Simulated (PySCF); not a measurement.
# CH₆B₂O₂: core binding energies at several levels of theory, part 3 of 3

PySCF 2.14.0. Atoms count from 0.

### 9 Core-electron binding energies: SCAN, X2C

What the job is given:

```
{"job": {"kind": "xps", "basis": "def2-TZVP"}, "charge": 0, "multiplicity": 1}
B      1.758159    -0.581538     0.413118
O      0.627073    -0.055459    -0.056352
B     -0.438959     0.532695    -0.644572
O     -1.702454     0.235397    -0.283457
C     -2.041715    -0.691030     0.715918
H      2.300307    -0.056077     1.361654
H      2.203175    -1.581409    -0.108413
H     -0.270360     1.351617    -1.512738
H     -1.193269    -0.925066     1.377978
H     -2.859048    -0.273079     1.321801
H     -2.397138    -1.626688     0.255658
```

With the program's defaults for keys left out, this is: delta-SCF UKS SCAN, def2-TZVP on the ionised atom, pcseg-1 elsewhere, spin-free X2C.

Output:

```text
ground state, core basis on atom 0 (B), 117 functions
  cycle   1  E = -241.84729614  |g| = 7.43e-01
  cycle   2  E = -241.57497275  |g| = 1.39e+00
  cycle   3  E = -241.94848642  |g| = 1.21e-01
  cycle   4  E = -241.95113618  |g| = 6.40e-02
  cycle   5  E = -241.95186254  |g| = 2.41e-02
  cycle   6  E = -241.95196804  |g| = 6.20e-03
  cycle   7  E = -241.95197821  |g| = 1.24e-03
  cycle   8  E = -241.95197650  |g| = 3.98e-04
  E(ground) = -241.96419278 Eh
hole in B 1s of atom 0
  cycle   1  E = -234.30864331  |g| = 1.13e+00
  cycle   2  E = -232.37384455  |g| = 1.77e+00
  cycle   3  E = -234.33462089  |g| = 8.47e-01
  cycle   4  E = -234.63130682  |g| = 3.00e-01
  cycle   5  E = -234.65632716  |g| = 2.81e-01
  cycle   6  E = -234.68629483  |g| = 7.41e-02
  cycle   7  E = -234.68826621  |g| = 2.80e-02
  cycle   8  E = -234.68860734  |g| = 7.21e-03
  cycle   9  E = -234.68866382  |g| = 2.72e-03
  cycle  10  E = -234.68868543  |g| = 1.52e-03
  cycle  11  E = -234.68869180  |g| = 1.02e-03
  cycle  12  E = -234.68869341  |g| = 3.87e-04
  E(ion) = -234.70083023 Eh   <S^2> = 0.7972   hole on atom = 1.000   binding energy = 197.646 eV
ground state, core basis on atom 1 (O), 117 functions
  cycle   1  E = -241.98336571  |g| = 6.98e-02
  cycle   2  E = -241.98039352  |g| = 1.46e-01
  cycle   3  E = -241.98416564  |g| = 6.98e-03
  cycle   4  E = -241.98417033  |g| = 4.19e-03
  cycle   5  E = -241.98417491  |g| = 2.97e-04
  E(ground) = -241.99201274 Eh
hole in O 1s of atom 1
  cycle   1  E = -221.35169699  |g| = 2.14e+00
  cycle   2  E = -220.95017978  |g| = 1.96e+00
  cycle   3  E = -222.01039180  |g| = 6.01e-01
  cycle   4  E = -222.04814647  |g| = 5.00e-01
  cycle   5  E = -222.14381320  |g| = 5.53e-02
  cycle   6  E = -222.14496906  |g| = 9.48e-03
  cycle   7  E = -222.14500072  |g| = 5.50e-03
  cycle   8  E = -222.14501565  |g| = 1.33e-03
  cycle   9  E = -222.14501720  |g| = 3.47e-04
  E(ion) = -222.15356666 Eh   <S^2> = 0.7607   hole on atom = 1.000   binding energy = 539.832 eV
ground state, core basis on atom 2 (B), 117 functions
  cycle   1  E = -241.95444425  |g| = 1.09e-01
  cycle   2  E = -241.94885063  |g| = 2.04e-01
  cycle   3  E = -241.95647609  |g| = 1.66e-02
  cycle   4  E = -241.95653004  |g| = 5.64e-03
  cycle   5  E = -241.95653577  |g| = 1.82e-03
  cycle   6  E = -241.95653549  |g| = 3.55e-04
  E(ground) = -241.96870761 Eh
hole in B 1s of atom 2
  cycle   1  E = -234.30239487  |g| = 1.15e+00
  cycle   2  E = -232.76988676  |g| = 1.70e+00
  cycle   3  E = -234.49108482  |g| = 5.44e-01
  cycle   4  E = -234.64054847  |g| = 3.22e-01
  cycle   5  E = -234.66863986  |g| = 1.92e-01
  cycle   6  E = -234.68115825  |g| = 7.73e-02
  cycle   7  E = -234.68348645  |g| = 2.06e-02
  cycle   8  E = -234.68371474  |g| = 5.02e-03
  cycle   9  E = -234.68376561  |g| = 2.84e-03
  cycle  10  E = -234.68378403  |g| = 1.63e-03
  cycle  11  E = -234.68378725  |g| = 2.90e-04
  E(ion) = -234.69631945 Eh   <S^2> = 0.7859   hole on atom = 1.000   binding energy = 197.892 eV
ground state, core basis on atom 3 (O), 117 functions
  cycle   1  E = -241.98271516  |g| = 5.57e-02
  cycle   2  E = -241.98102510  |g| = 1.11e-01
  cycle   3  E = -241.98320085  |g| = 7.48e-03
  cycle   4  E = -241.98320763  |g| = 4.20e-03
  cycle   5  E = -241.98321140  |g| = 7.12e-04
  cycle   6  E = -241.98321151  |g| = 1.59e-04
  E(ground) = -241.99280322 Eh
hole in O 1s of atom 3
  cycle   1  E = -221.36187310  |g| = 2.14e+00
  cycle   2  E = -220.83880073  |g| = 2.01e+00
  cycle   3  E = -222.03187239  |g| = 5.66e-01
  cycle   4  E = -222.08839521  |g| = 4.11e-01
  cycle   5  E = -222.15305250  |g| = 7.70e-02
  cycle   6  E = -222.15518655  |g| = 1.72e-02
  cycle   7  E = -222.15534150  |g| = 4.41e-03
  cycle   8  E = -222.15535241  |g| = 1.08e-03
  cycle   9  E = -222.15535317  |g| = 3.68e-04
  E(ion) = -222.16611366 Eh   <S^2> = 0.7614   hole on atom = 1.000   binding energy = 539.512 eV
ground state, core basis on atom 4 (C), 117 functions
  cycle   1  E = -241.95693584  |g| = 7.90e-02
  cycle   2  E = -241.95371362  |g| = 1.52e-01
  cycle   3  E = -241.95803184  |g| = 9.34e-03
  cycle   4  E = -241.95804683  |g| = 4.36e-03
  cycle   5  E = -241.95804879  |g| = 6.94e-04
  cycle   6  E = -241.95805016  |g| = 2.56e-04
  E(ground) = -241.96955669 Eh
hole in C 1s of atom 4
  cycle   1  E = -230.65876421  |g| = 1.46e+00
  cycle   2  E = -227.99674898  |g| = 2.20e+00
  cycle   3  E = -230.18614634  |g| = 1.45e+00
  cycle   4  E = -231.10439148  |g| = 4.29e-01
  cycle   5  E = -231.17492300  |g| = 1.94e-01
  cycle   6  E = -231.18839911  |g| = 3.85e-02
  cycle   7  E = -231.18894776  |g| = 2.99e-02
  cycle   8  E = -231.18927783  |g| = 1.06e-02
  cycle   9  E = -231.18932532  |g| = 2.62e-03
  cycle  10  E = -231.18933104  |g| = 1.33e-03
  cycle  11  E = -231.18933293  |g| = 4.23e-04
  E(ion) = -231.19993451 Eh   <S^2> = 0.7702   hole on atom = 1.000   binding energy = 293.056 eV
```

Wall time 15 s (1 thread of Intel Xeon 6975P-C, shared host); peak memory 0.49 GiB.

Binding energies by hole, beside the orbital energy of the ground state; the difference holds orbital relaxation and, for a density functional, its self-interaction error:

```
     hole  stands for                environment  ΔSCF (eV)  −ε (eV)   ⟨S²⟩
B1s on B0          B0     boron bonded to O, 2 H     197.65    181.1  0.797
O1s on O1          O1       oxygen bonded to 2 B     539.83    517.4  0.761
B1s on B2          B2     boron bonded to 2 O, H     197.89    181.3  0.786
O1s on O3          O3      oxygen bonded to C, B     539.51    517.1  0.761
C1s on C4          C4  methyl carbon bonded to O     293.06    275.1  0.770
```

### 10 X-ray photoelectron lines: SCAN, non-relativistic

The job, as its differences from that of step 9:

```diff
@@ -1,2 +1,2 @@
-{"job": {"kind": "xps", "basis": "def2-TZVP"}, "charge": 0, "multiplicity": 1}
+{"job": {"kind": "xps", "x2c": false}, "charge": 0, "multiplicity": 1}
 B      1.758159    -0.581538     0.413118
```

Method: delta-SCF UKS SCAN, pcX-2 on the ionised atom, pcseg-1 elsewhere, non-relativistic.

Output:

```text
ground state, core basis on atom 0 (B), 131 functions
  cycle   1  E = -241.72273173  |g| = 7.31e-01
  cycle   2  E = -241.46541822  |g| = 1.36e+00
  cycle   3  E = -241.82070473  |g| = 1.16e-01
  cycle   4  E = -241.82318545  |g| = 5.91e-02
  cycle   5  E = -241.82379820  |g| = 2.34e-02
  cycle   6  E = -241.82389820  |g| = 6.10e-03
  cycle   7  E = -241.82390667  |g| = 1.31e-03
  cycle   8  E = -241.82390712  |g| = 4.00e-04
  E(ground) = -241.83650219 Eh
hole in B 1s of atom 0
  cycle   1  E = -234.18152299  |g| = 1.15e+00
  cycle   2  E = -232.14032869  |g| = 1.95e+00
  cycle   3  E = -234.27846958  |g| = 7.83e-01
  cycle   4  E = -234.52594728  |g| = 3.08e-01
  cycle   5  E = -234.54387760  |g| = 2.71e-01
  cycle   6  E = -234.57325225  |g| = 7.18e-02
  cycle   7  E = -234.57506661  |g| = 2.44e-02
  cycle   8  E = -234.57532694  |g| = 8.21e-03
  cycle   9  E = -234.57539177  |g| = 2.87e-03
  cycle  10  E = -234.57540691  |g| = 2.08e-03
  cycle  11  E = -234.57541464  |g| = 1.34e-03
  cycle  12  E = -234.57541732  |g| = 6.54e-04
  cycle  13  E = -234.57541749  |g| = 1.49e-04
  E(ion) = -234.58708954 Eh   <S^2> = 0.8121   hole on atom = 1.000   binding energy = 197.267 eV
ground state, core basis on atom 1 (O), 131 functions
  cycle   1  E = -241.85813910  |g| = 8.27e-02
  cycle   2  E = -241.85519279  |g| = 1.47e-01
  cycle   3  E = -241.85891020  |g| = 1.58e-02
  cycle   4  E = -241.85893456  |g| = 1.04e-02
  cycle   5  E = -241.85895460  |g| = 4.67e-04
  cycle   6  E = -241.85895510  |g| = 1.63e-04
  E(ground) = -241.86653314 Eh
hole in O 1s of atom 1
  cycle   1  E = -221.24023815  |g| = 2.23e+00
  cycle   2  E = -220.80128907  |g| = 2.19e+00
  cycle   3  E = -221.94955415  |g| = 5.49e-01
  cycle   4  E = -221.94306008  |g| = 5.40e-01
  cycle   5  E = -222.05567775  |g| = 5.23e-02
  cycle   6  E = -222.05670551  |g| = 1.02e-02
  cycle   7  E = -222.05674139  |g| = 5.34e-03
  cycle   8  E = -222.05675643  |g| = 1.34e-03
  cycle   9  E = -222.05675635  |g| = 3.36e-04
  E(ion) = -222.06472571 Eh   <S^2> = 0.7610   hole on atom = 1.000   binding energy = 538.835 eV
ground state, core basis on atom 2 (B), 131 functions
  cycle   1  E = -241.82482414  |g| = 1.24e-01
  cycle   2  E = -241.81789881  |g| = 2.27e-01
  cycle   3  E = -241.82735335  |g| = 1.89e-02
  cycle   4  E = -241.82740438  |g| = 1.14e-02
  cycle   5  E = -241.82742750  |g| = 3.27e-03
  cycle   6  E = -241.82742914  |g| = 4.43e-04
  E(ground) = -241.84004897 Eh
hole in B 1s of atom 2
  cycle   1  E = -234.17379634  |g| = 1.17e+00
  cycle   2  E = -232.54393078  |g| = 1.85e+00
  cycle   3  E = -234.40475728  |g| = 5.03e-01
  cycle   4  E = -234.51480468  |g| = 3.61e-01
  cycle   5  E = -234.55358261  |g| = 1.90e-01
  cycle   6  E = -234.56616405  |g| = 6.78e-02
  cycle   7  E = -234.56788863  |g| = 2.15e-02
  cycle   8  E = -234.56811411  |g| = 5.56e-03
  cycle   9  E = -234.56815358  |g| = 2.69e-03
  cycle  10  E = -234.56816617  |g| = 1.12e-03
  cycle  11  E = -234.56816712  |g| = 3.41e-04
  E(ion) = -234.58022359 Eh   <S^2> = 0.7935   hole on atom = 1.000   binding energy = 197.550 eV
ground state, core basis on atom 3 (O), 131 functions
  cycle   1  E = -241.85724948  |g| = 6.70e-02
  cycle   2  E = -241.85607892  |g| = 9.38e-02
  cycle   3  E = -241.85753429  |g| = 2.36e-02
  cycle   4  E = -241.85761752  |g| = 8.17e-03
  cycle   5  E = -241.85762918  |g| = 1.28e-03
  cycle   6  E = -241.85762971  |g| = 3.05e-04
  E(ground) = -241.86685819 Eh
hole in O 1s of atom 3
  cycle   1  E = -221.25023038  |g| = 2.22e+00
  cycle   2  E = -220.68915668  |g| = 2.25e+00
  cycle   3  E = -221.97388507  |g| = 5.05e-01
  cycle   4  E = -221.98944001  |g| = 4.42e-01
  cycle   5  E = -222.06553137  |g| = 7.26e-02
  cycle   6  E = -222.06731821  |g| = 1.98e-02
  cycle   7  E = -222.06752851  |g| = 4.90e-03
  cycle   8  E = -222.06754085  |g| = 1.15e-03
  cycle   9  E = -222.06754136  |g| = 3.31e-04
  E(ion) = -222.07746244 Eh   <S^2> = 0.7619   hole on atom = 1.000   binding energy = 538.497 eV
ground state, core basis on atom 4 (C), 131 functions
  cycle   1  E = -241.82953269  |g| = 8.57e-02
  cycle   2  E = -241.82640787  |g| = 1.50e-01
  cycle   3  E = -241.83058154  |g| = 1.38e-02
  cycle   4  E = -241.83058837  |g| = 1.24e-02
  cycle   5  E = -241.83061863  |g| = 1.00e-03
  cycle   6  E = -241.83061921  |g| = 2.91e-04
  E(ground) = -241.84172172 Eh
hole in C 1s of atom 4
  cycle   1  E = -230.53281750  |g| = 1.49e+00
  cycle   2  E = -227.78661206  |g| = 2.38e+00
  cycle   3  E = -230.43324303  |g| = 1.17e+00
  cycle   4  E = -231.00333479  |g| = 4.33e-01
  cycle   5  E = -231.07104745  |g| = 1.51e-01
  cycle   6  E = -231.07870494  |g| = 3.07e-02
  cycle   7  E = -231.07919077  |g| = 1.14e-02
  cycle   8  E = -231.07926266  |g| = 4.36e-03
  cycle   9  E = -231.07927340  |g| = 2.53e-03
  cycle  10  E = -231.07927791  |g| = 1.71e-03
  cycle  11  E = -231.07927884  |g| = 3.37e-04
  E(ion) = -231.08970198 Eh   <S^2> = 0.7720   hole on atom = 1.000   binding energy = 292.577 eV
```

It took 15 s on 1 thread of Intel Xeon 6975P-C, shared host; peak memory 0.49 GiB.

The holes in one table. −ε is the ground-state orbital energy:

```
     hole  stands for                environment  ΔSCF (eV)  −ε (eV)   ⟨S²⟩
B1s on B0          B0     boron bonded to O, 2 H     197.27    181.1  0.812
O1s on O1          O1       oxygen bonded to 2 B     538.83    517.1  0.761
B1s on B2          B2     boron bonded to 2 O, H     197.55    181.4  0.793
O1s on O3          O3      oxygen bonded to C, B     538.50    516.8  0.762
C1s on C4          C4  methyl carbon bonded to O     292.58    275.1  0.772
```

### 11 What came out

The summary covers parts 1 to 3.

```
                                                  quantity                    value
                                               point group                       C1
                      rotational constants (main isotopes)    12.09, 3.23, 2.65 GHz
                          B1s binding energies, SCAN/pcX-2  B2 197.59, B0 197.31 eV
                          O1s binding energies, SCAN/pcX-2  O1 539.22, O3 538.88 eV
                          C1s binding energies, SCAN/pcX-2             C4 292.68 eV
                         B1s binding energies, B3LYP/pcX-2  B2 197.98, B0 197.66 eV
                         O1s binding energies, B3LYP/pcX-2  O1 538.95, O3 538.64 eV
                         C1s binding energies, B3LYP/pcX-2             C4 292.76 eV
                          B1s binding energies, PBE0/pcX-2  B2 197.28, B0 196.96 eV
                          O1s binding energies, PBE0/pcX-2  O1 538.46, O3 538.18 eV
                          C1s binding energies, PBE0/pcX-2             C4 292.15 eV
                           B1s binding energies, PBE/pcX-2  B2 196.66, B0 196.40 eV
                           O1s binding energies, PBE/pcX-2  O1 538.25, O3 537.94 eV
                           C1s binding energies, PBE/pcX-2             C4 291.75 eV
                            O1s binding energies, HF/pcX-2  O1 538.29, O3 538.00 eV
B1s binding energies, HF/pcX-2 (standing for 1 of 2 atoms)             B2 198.18 eV
                            C1s binding energies, HF/pcX-2             C4 292.60 eV
                          B1s binding energies, SCAN/pcX-1  B2 197.62, B0 197.30 eV
                          O1s binding energies, SCAN/pcX-1  O1 539.37, O3 538.97 eV
                          C1s binding energies, SCAN/pcX-1             C4 292.69 eV
                      B1s binding energies, SCAN/def2-TZVP  B2 197.89, B0 197.65 eV
                      O1s binding energies, SCAN/def2-TZVP  O1 539.83, O3 539.51 eV
                      C1s binding energies, SCAN/def2-TZVP             C4 293.06 eV
        B1s binding energies, SCAN/pcX-2, non-relativistic  B2 197.55, B0 197.27 eV
        O1s binding energies, SCAN/pcX-2, non-relativistic  O1 538.83, O3 538.50 eV
        C1s binding energies, SCAN/pcX-2, non-relativistic             C4 292.58 eV
```

**Reading.** Single values in the summary come from the first sound run of each kind (SCAN/pcX-2), which need not be the best level. The start of the PBE0/def2-SVP relaxation was shaken at random by about 0.01 Å, so part of the energy gained, and of the first lengths quoted, undoes that. Over 10 steps the energy fell by 0.147 eV; of the close pairs, B0–H6 changed most, 1.161 to 1.212 Å. At SCAN/pcX-2: The O1s levels kept as sound span 0.34 eV, from O3 (oxygen bonded to C, B) up to O1 (oxygen bonded to 2 B). At B3LYP/pcX-2: O1 (oxygen bonded to 2 B) binds its O1s electron 0.30 eV more tightly than O3 (oxygen bonded to C, B). At PBE0/pcX-2: The O1s levels kept as sound span 0.28 eV, from O3 (oxygen bonded to C, B) up to O1 (oxygen bonded to 2 B). At SCAN/pcX-1: The B1s levels kept as sound span 0.32 eV, from B0 (boron bonded to O, 2 H) up to B2 (boron bonded to 2 O, H). At SCAN/pcX-2, non-relativistic: O1 (oxygen bonded to 2 B) binds its O1s electron 0.34 eV more tightly than O3 (oxygen bonded to C, B).
